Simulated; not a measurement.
# Pt3Se2: one candidate of a structure search

The task: take a trial cell of Pt3Se2 to zero force and stress.

Program: an electronic-structure code. Level of theory: DFT PBE, scalar-relativistic, plane waves, PAW. These are calculated values, not measurements.

## 1. The system as given

The structure is tetragonal, space group P4/mmm (No. 123). Conventional cell: a = 4.538 Å, b = 4.538 Å, c = 5.603 Å, α = 90.00°, β = 90.00°, γ = 90.00°. Around Pt (site symmetry 4/mmm) lie 4 Se at 2.27 Å. Pt (site symmetry mmm) has 2 Se at 2.80 Å and 4 Pt at 3.21 Å in its first shell of neighbours. Around Se (site symmetry mmm) lie 4 Pt at 2.27 to 2.80 Å.

Coordinates:

```xyz
5
Lattice="4.5378 0.0000 0.0000 0.0000 4.5378 0.0000 0.0000 0.0000 5.6035" Properties=species:S:1:pos:R:3 pbc="T T T"
Pt    0.0000    0.0000    2.8017
Pt    0.0000    2.2689    0.0000
Pt    2.2689    0.0000    0.0000
Se    0.0000    2.2689    2.8017
Se    2.2689    0.0000    2.8017
```

A structure generator made this guess: random cell by space group and Wyckoff sites (P4/mmm, No. 123). Its size is a rough estimate.

## 2. The guess as it stands, on a coarse mesh

Input file input.yaml:

```yaml
crystal:
  lattice:
    - [4.53780765, 0.0, 0.0]
    - [0.0, 4.53780765, 0.0]
    - [0.0, 0.0, 5.60349198]
  atoms:
    - { symbol: Pt, position: [0.0, 0.0, 0.5] }
    - { symbol: Pt, position: [0.0, 0.5, 0.0] }
    - { symbol: Pt, position: [0.5, 0.0, 0.0] }
    - { symbol: Se, position: [0.0, 0.5, 0.5] }
    - { symbol: Se, position: [0.5, 0.0, 0.5] }
basis:
  ecutwfc: 420
kpoints:
  mp_grid: { grid: [4, 4, 4] }
hamiltonian:
  xc: pbe
scf:
  occupations: { method: gaussian, width: 0.1 }
  lower_state_search: "off"
output:
  forces: true
  stress: true
  eigenvalues: true
```

Run with:

```console
$ dft run input.yaml --threads 1 --pin off --max-ram 2560MiB --backend cpu --events-out ev --progress --plain --runs-dir out
```

Log (excerpt; [...] marks lines left out):

```text
[...]
SCF converged after 7 iterations
Free energy (F): -48502.335618 eV
[...]
E sigma→0 (E₀):  -48502.323252 eV
Entropy (-TS):   -0.024731 eV (-4.946 meV/atom)
Fermi energy:    11.455445 eV
[...]
--- Forces (eV/Å), atoms counted from 1 ---
  atom   1  Pt     0.00000000     0.00000000     0.00000000
  atom   2  Pt    -0.00000000     0.00000000     0.00000000
  atom   3  Pt     0.00000000    -0.00000000    -0.00000000
  atom   4  Se     0.00000000     0.00000000     0.00000000
  atom   5  Se     0.00000000    -0.00000000    -0.00000000
[...]
--- Stress (GPa, compression-positive) ---
       11.967021      -0.000000       0.000000
       -0.000000      11.967021       0.000000
        0.000000       0.000000     -20.200580
  P = ⅓ Tr σ = 1.2445 GPa (12.445 kbar)
--- Band table (eV; the first three rows and the last of 18) ---
[...]
```

Run time: 10 s. Hardware: 1 thread of Arm Neoverse N1, shared host; peak memory 0.4 GiB.

Read-out: pressure 1.2 GPa, largest force 0.00 eV/Å, gap on this mesh none (metal). A guess like this is first relaxed loosely on the coarse mesh.

## 3. Spin check on a coarse mesh

Changes to input.yaml since step 2:

```diff
@@ -6,5 +6,5 @@
   atoms:
-    - { symbol: Pt, position: [0.0, 0.0, 0.5] }
-    - { symbol: Pt, position: [0.0, 0.5, 0.0] }
-    - { symbol: Pt, position: [0.5, 0.0, 0.0] }
+    - { symbol: Pt, position: [0.0, 0.0, 0.5], spin: 1.0 }
+    - { symbol: Pt, position: [0.0, 0.5, 0.0], spin: 1.0 }
+    - { symbol: Pt, position: [0.5, 0.0, 0.0], spin: 1.0 }
     - { symbol: Se, position: [0.0, 0.5, 0.5] }
@@ -24 +24,4 @@
   eigenvalues: true
+  populations: true
+magnetization:
+  spin_polarized: true
```

Run with:

```console
$ dft run input.yaml --threads 1 --pin off --max-ram 2560MiB --backend cpu --events-out ev --progress --plain --runs-dir out
```

Log (excerpt; [...] marks lines left out):

```text
[...]
SCF converged after 17 iterations
Magnetization: -0.0000 μB (43.0000 up, 43.0000 down)
Absolute magnetization: 0.0000 μB (∫|ρ↑−ρ↓|, with the PAW one-centre terms)
Spin contamination: 0.0000 ħ² per cell (⟨S²⟩ above its minimum at these occupations)
[...]
       -0.000000      11.967124       0.000000
        0.000000       0.000000     -20.200703
  P = ⅓ Tr σ = 1.2445 GPa (12.445 kbar)
--- Band table (eV; the first three rows and the last of 36) ---
[...]
--- Löwdin populations: 5 sites ---
  site symbol       q [e]    m [muB]
     0     Pt     17.6092    -0.0000
     1     Pt     17.9692    -0.0000
     2     Pt     17.9692    -0.0000
     3     Se     16.0466    -0.0000
     4     Se     16.0466    -0.0000
  spilling = 0.004176 (of n_electrons = 86.000000)
```

It took 46 s on 1 thread of Arm Neoverse N1, shared host; peak memory 0.47 GiB.

Site by site:

```csv
atom,Löwdin electrons
Pt1,17.61
Pt2,17.97
Pt3,17.97
Se4,16.05
Se5,16.05
```

The Löwdin counts miss 0.36 of the 86 electrons, which the atomic orbitals do not span, so they are no charges.

The same cell is solved with trial moments on Pt. The largest site moment that stays is 0.00 μB and the cell's total 0.00 μB. The workflow keeps spin only above 0.25 μB on a site, so the next run goes without spin.

(Part 1 of 3 ends here.)
